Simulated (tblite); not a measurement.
**GFN1-xTB run of Si2NH4F3 (SMILES F[SiH2]N[SiH](F)F)**

Aim: the electronic atomisation energy of Si2NH4F3 at GFN1-xTB, from 5 runs. 

The calculation is run with tblite 0.8.0.

23 further runs of the same task are left out: 23 set aside as unsound or not needed.

**1. The structure to begin with**

The species is Si2NH4F3 (10 atoms), meant as a singlet with charge 0. SMILES: `F[SiH2]N[SiH](F)F`. Geometry: optimised at GFN1-xTB. This is one conformer, not always the lowest.

Bond lengths: F1–Si2 1.589 Å, Si2–N3 1.746 Å, N3–Si4 1.740 Å, Si4–F5 1.586 Å, Si4–F6 1.580 Å, Si2–H7 1.443 Å, Si2–H8 1.444 Å, N3–H9 1.017 Å, Si4–H10 1.430 Å. Some angles: F1–Si2–N3 106.8°, Si2–N3–Si4 137.4°, N3–Si4–F5 109.5°, N3–Si4–F6 109.3°, F5–Si4–F6 108.5°, F1–Si2–H7 106.5°, F1–Si2–H8 105.1°, N3–Si2–H7 111.0°, N3–Si2–H8 112.2°, Si2–N3–H9 111.2°.

**2. Vibrational wavenumbers at GFN1-xTB**

File input.xyz:

```xyz
10
start geometry
F     -2.029937     1.218509     1.569874
Si    -0.504008     0.859464     1.307511
N     -0.461577    -0.162555    -0.107200
Si     0.727413    -0.722144    -1.247125
F      0.409853    -2.222654    -1.649348
F      2.156998    -0.676109    -0.574777
H      0.175218     2.109317     1.064253
H     -0.071064     0.163913     2.495984
H     -1.386125    -0.525211    -0.327378
H      0.808429     0.017970    -2.468395
```

File job.py:

```python
"""GFN1-xTB harmonic vibrations"""
import json
import numpy as np
from tblite.interface import Calculator
from tblite.interface import symbols_to_numbers
from ase.data import atomic_masses

symbols = list(map(str, np.loadtxt("input.xyz", skiprows=2, usecols=0, dtype=str, ndmin=1)))
numbers = np.array(symbols_to_numbers(symbols))
positions = np.loadtxt("input.xyz", skiprows=2, usecols=(1, 2, 3), ndmin=2) / 0.5291772

xtb = Calculator("GFN1-xTB", numbers, positions, charge=0, uhf=0)
xtb.set("verbosity", 0)
xtb.set("accuracy", 0.01)
res = xtb.singlepoint()
h = 0.005  # bohr
n = positions.size
H, D = np.zeros((n, n)), np.zeros((n, 3))
for a in range(n):
    g, d = [], []
    for sign in (1, -1):
        x = positions.ravel().copy()
        x[a] += sign * h
        xtb.update(x.reshape(-1, 3))
        y = xtb.singlepoint()
        g.append(y.get('gradient').ravel())
        d.append(y.get('dipole'))
    H[a], D[a] = (g[0] - g[1]) / (2 * h), (d[0] - d[1]) / (2 * h)
mass = np.repeat(atomic_masses[numbers], 3)
H = (H + H.T) / 2 / np.sqrt(np.outer(mass, mass))
# project out translations and rotations
com = positions - atomic_masses[numbers] @ positions / atomic_masses[numbers].sum()
T = [np.tile(v, len(numbers)) for v in np.eye(3)] + [np.cross(com, v).ravel() for v in np.eye(3)]
U, sv, _ = np.linalg.svd((np.array(T) * np.sqrt(mass)).T)
Q = U[:, (sv > 1e-3 * sv.max()).sum():]
w, V = np.linalg.eigh(Q.T @ H @ Q)
freq = np.sign(w) * np.sqrt(np.abs(w)) * 5140.487
inten = (((Q @ V).T / np.sqrt(mass)) @ D) ** 2
inten = inten.sum(axis=1) * 974.88
print(f"E = {res.get('energy'):.8f} Eh, max gradient {np.abs(res.get('gradient')).max():.2e} Eh/bohr")
print("mode   frequency/cm^-1   IR/(km/mol)")
for i, (v, s) in enumerate(zip(freq, inten), 1):
    print(f"{i:4d} {v:14.2f} {s:14.3f}")
zpe = freq[freq > 0].sum() / 2 / 219474.63
print(f"imaginary modes: {(freq < -10).sum()}, zero-point energy {zpe:.6f} Eh = {zpe * 627.5095:.4f} kcal/mol")
out = {k: np.asarray(res.get(k)).tolist() for k in ("energy", "gradient", "charges", "dipole", "orbital-energies", "orbital-occupations")}
out.update(symbols=symbols, positions=(positions * 0.529177210903).tolist(), frequencies=freq.tolist(), intensities=inten.tolist(), zpe=zpe)
json.dump(out, open("results.json", "w"))
```

The run is started by

```
$ python job.py
```

What it wrote:

```text
E = -24.81585239 Eh, max gradient 2.59e-05 Eh/bohr
mode   frequency/cm^-1   IR/(km/mol)
   1          18.06          3.580
   2          53.65          6.712
   3          79.15          1.229
   4         184.07          8.244
   5         207.21         17.232
   6         266.88         21.545
   7         326.11         54.792
   8         418.07        177.324
   9         559.37        190.116
  10         603.79        142.071
  11         631.73          9.020
  12         715.39        126.002
  13         721.47        202.876
  14         777.68        237.737
  15         789.97        215.043
  16         814.65         94.841
  17         853.74        333.237
  18         863.28        199.951
  19         912.95         90.384
  20        1017.76        623.830
  21        2244.98        308.871
  22        2257.72         83.231
  23        2323.46        126.281
  24        3344.96          2.180
imaginary modes: 0, zero-point energy 0.047810 Eh = 30.0011 kcal/mol
```

Run time: 0.88 s. Hardware: 1 thread of Intel Xeon at 2.70GHz, shared host.

**3. The F atom: a single-point energy at GFN1-xTB**

File calc.py:

```python
# GFN1-xTB single point with ASE
import json
import numpy as np
from ase import Atom, Atoms
from tblite.ase import TBLite
from ase.units import Debye

mol = Atoms([
    Atom("F", (0.000000, 0.000000, 0.000000)),
])
start = mol.get_positions()

mol.calc = TBLite(
    method="GFN1-xTB",
    charge=0,
    multiplicity=2,
    accuracy=0.1,
    spin_polarization=1.0,
)
print(f"E: {mol.get_potential_energy():.6f} eV")
print(f"Dipole: {np.linalg.norm(mol.get_dipole_moment()) / Debye:.4f} D")
print("Charges:", np.round(mol.get_charges(), 4))
json.dump(dict(energy=mol.get_potential_energy(), forces=mol.get_forces().tolist(), dipole=mol.get_dipole_moment().tolist(), charges=mol.get_charges().tolist(),
               symbols=mol.get_chemical_symbols(), start=start.tolist(), final=mol.positions.tolist()), open("results.json", "w"))
```

Run the same way, it converges to -5.01191 Eh (log not shown).

**4. The H atom: a single-point energy at GFN1-xTB**

File job.py:

```python
import json
import numpy as np
from tblite.interface import Calculator

symbols = ["H"]
numbers = np.array([1])
positions = np.array([  # bohr
    [0.000000, 0.000000, 0.000000],
])

tb = Calculator("GFN1-xTB", numbers, positions, charge=0, uhf=1)
tb.set("verbosity", 0)
tb.set("accuracy", 0.1)
tb.add("spin-polarization", 1.0)
res = tb.singlepoint()

print(f"total energy: {res.get('energy') * 627.5095:.8f} kcal/mol")
eps = np.atleast_2d(res.get("orbital-energies")) * 27.211386
occ = np.atleast_2d(res.get("orbital-occupations"))
filled = occ.sum(axis=0) if eps.shape[0] == 1 else occ[0]
homo = np.nonzero(filled > 0.5)[0].max()
print("  MO   occupation   energy/eV")
for i in range(max(0, homo - 4), min(eps.shape[1], homo + 5)):
    print(f"{i + 1:4d} {filled[i]:10.4f} {eps[0, i]:12.4f}")
mu = res.get("dipole") * 2.541746
print(f"dipole: {np.linalg.norm(mu):.4f} D, components " + " ".join(f"{c:.4f}" for c in mu))
q = res.get("charges")
print("Charges:", " ".join(f"{s}{i + 1}={c:+.4f}" for i, (s, c) in enumerate(zip(symbols, q))))
out = {k: np.asarray(res.get(k)).tolist() for k in ("energy", "gradient", "charges", "dipole", "orbital-energies", "orbital-occupations")}
out.update(symbols=symbols, positions=(positions * 0.529177210903).tolist())
json.dump(out, open("results.json", "w"))
```

The run is started by

```
$ python job.py
```

What it wrote:

```text
total energy: -274.37349277 kcal/mol
  MO   occupation   energy/eV
   1     1.0000     -12.8725
   2     0.0000      -4.1209
dipole: 0.0000 D, components 0.0000 0.0000 0.0000
Charges: H1=+0.0000
```

Run time: 0.31 s. Hardware: 1 thread of Intel Xeon at 2.70GHz, shared host.

**5. The N atom: the energy at GFN1-xTB**

File calc.py:

```python
import json
import numpy as np
from tblite.interface import Calculator

symbols = ["N"]
numbers = np.array([7])
positions = np.array([  # bohr
    [0.000000, 0.000000, 0.000000],
])

calc = Calculator("GFN1-xTB", numbers, positions, charge=0, uhf=3)
calc.set("accuracy", 0.1)
calc.add("spin-polarization", 1.0)
sp = calc.singlepoint()

print(f"E(total): {sp.get('energy') * 627.5095:.8f} kcal/mol")
eps = np.atleast_2d(sp.get("orbital-energies")) * 27.211386
occ = np.atleast_2d(sp.get("orbital-occupations"))
filled = occ.sum(axis=0) if eps.shape[0] == 1 else occ[0]
homo = np.nonzero(filled > 0.5)[0].max()
print(f"HOMO {eps[0, homo]:.4f} eV")
if homo + 1 < eps.shape[1]:
    print(f"LUMO {eps[0, homo + 1]:.4f} eV, gap {eps[0, homo + 1] - eps[0, homo]:.4f} eV")
mu = sp.get("dipole") * 2.541746
print(f"Dipole moment: {np.linalg.norm(mu):.4f} D, components " + " ".join(f"{c:.4f}" for c in mu))
q = sp.get("charges")
print("Charges:", " ".join(f"{s}{i + 1}={c:+.4f}" for i, (s, c) in enumerate(zip(symbols, q))))
out = {k: np.asarray(sp.get(k)).tolist() for k in ("energy", "gradient", "charges", "dipole", "orbital-energies", "orbital-occupations")}
out.update(symbols=symbols, positions=(positions * 0.529177210903).tolist())
json.dump(out, open("results.json", "w"))
```

The run is started by

```
$ python calc.py
```

What it wrote:

```text
------------------------------------------------------------
  cycle        total energy    energy error   density error
------------------------------------------------------------
      1     -3.009782917047  -3.0097829E+00   1.5000000E+00
      2     -3.009782917047   0.0000000E+00   9.0000000E-01
      3     -3.009782917047   0.0000000E+00   5.3994601E-05
      4     -3.009782917047   0.0000000E+00   3.7791992E-13
------------------------------------------------------------

 total:                                   0.001 sec
E(total): -1888.66737338 kcal/mol
HOMO -14.9669 eV
Dipole moment: 0.0000 D, components 0.0000 0.0000 0.0000
Charges: N1=+0.0000
```

Run time: 0.22 s. Hardware: 1 thread of Intel Xeon at 2.70GHz, shared host.

**6. The Si atom: a single-point energy at GFN1-xTB**

File molecule.xyz:

```xyz
1

Si     0.000000     0.000000     0.000000
```

File script.py:

```python
import json
import numpy as np
from ase.io import read
from tblite.ase import TBLite
from ase.units import Hartree
from ase.units import Debye

atoms = read("molecule.xyz")
start = atoms.get_positions()

atoms.calc = TBLite(
    method="GFN1-xTB",
    charge=0,
    multiplicity=3,
    accuracy=0.1,
    spin_polarization=1.0,
    verbosity=0,
)
print(f"Potential energy: {atoms.get_potential_energy() / Hartree:.6f} Eh")
print(f"Dipole: {np.linalg.norm(atoms.get_dipole_moment()) / Debye:.4f} D")
print("Charges:", np.round(atoms.get_charges(), 4))
json.dump(dict(energy=atoms.get_potential_energy(), forces=atoms.get_forces().tolist(), dipole=atoms.get_dipole_moment().tolist(), charges=atoms.get_charges().tolist(),
               symbols=atoms.get_chemical_symbols(), start=start.tolist(), final=atoms.positions.tolist()), open("results.json", "w"))
```

The run is started by

```
$ python script.py
```

What it wrote:

```text
Potential energy: -1.652199 Eh
Dipole: 0.0000 D
Charges: [-0.]
```

Run time: 1 s. Hardware: 1 thread of Intel Xeon at 2.70GHz, shared host; peak memory 0.091 GiB.

**7. Outcome**

At GFN1-xTB:

| quantity | value |
| --- | --- |
| molecule: total energy | -24.81585 Eh |
| molecule: dipole moment | 1.20 D |
| molecule: HOMO energy | -11.46 eV |
| molecule: LUMO energy | -4.58 eV |
| molecule: HOMO–LUMO gap | 6.88 eV |
| molecule: largest force on an atom | 0.002 eV/Å |
| molecule: lowest harmonic wavenumber | 18 cm⁻¹ |
| molecule: highest harmonic wavenumber | 3345 cm⁻¹ |
| molecule: zero-point energy | 125.5 kJ/mol |
| F atom: total energy | -5.01191 Eh |
| F atom: dipole moment | 0.00 D |
| F atom: largest force on an atom | 0.000 eV/Å |
| H atom: total energy | -0.43724 Eh |
| H atom: dipole moment | 0.00 D |
| H atom: HOMO energy (as the program lists it) | -12.87 eV |
| H atom: largest force on an atom | 0.000 eV/Å |
| N atom: total energy | -3.00978 Eh |
| N atom: dipole moment | 0.00 D |
| N atom: HOMO energy (as the program lists it) | -14.97 eV |
| N atom: largest force on an atom | 0.000 eV/Å |
| Si atom: total energy | -1.65220 Eh |
| Si atom: dipole moment | 0.00 D |
| Si atom: largest force on an atom | 0.000 eV/Å |
| electronic atomisation energy | 46.721 eV |

**Reading.** Taking the molecule apart into free atoms costs 46.72 eV (4508 kJ/mol), before zero-point energy and without spin-orbit coupling. Tight-binding and semi-empirical models aren't fitted to free atoms, so this value can be far from the true one. All 24 modes (molecule) are real, though the softest (18 cm⁻¹) is within numerical noise. Mulliken charges (molecule) run from -0.41 on N3 to +0.56 on Si4.
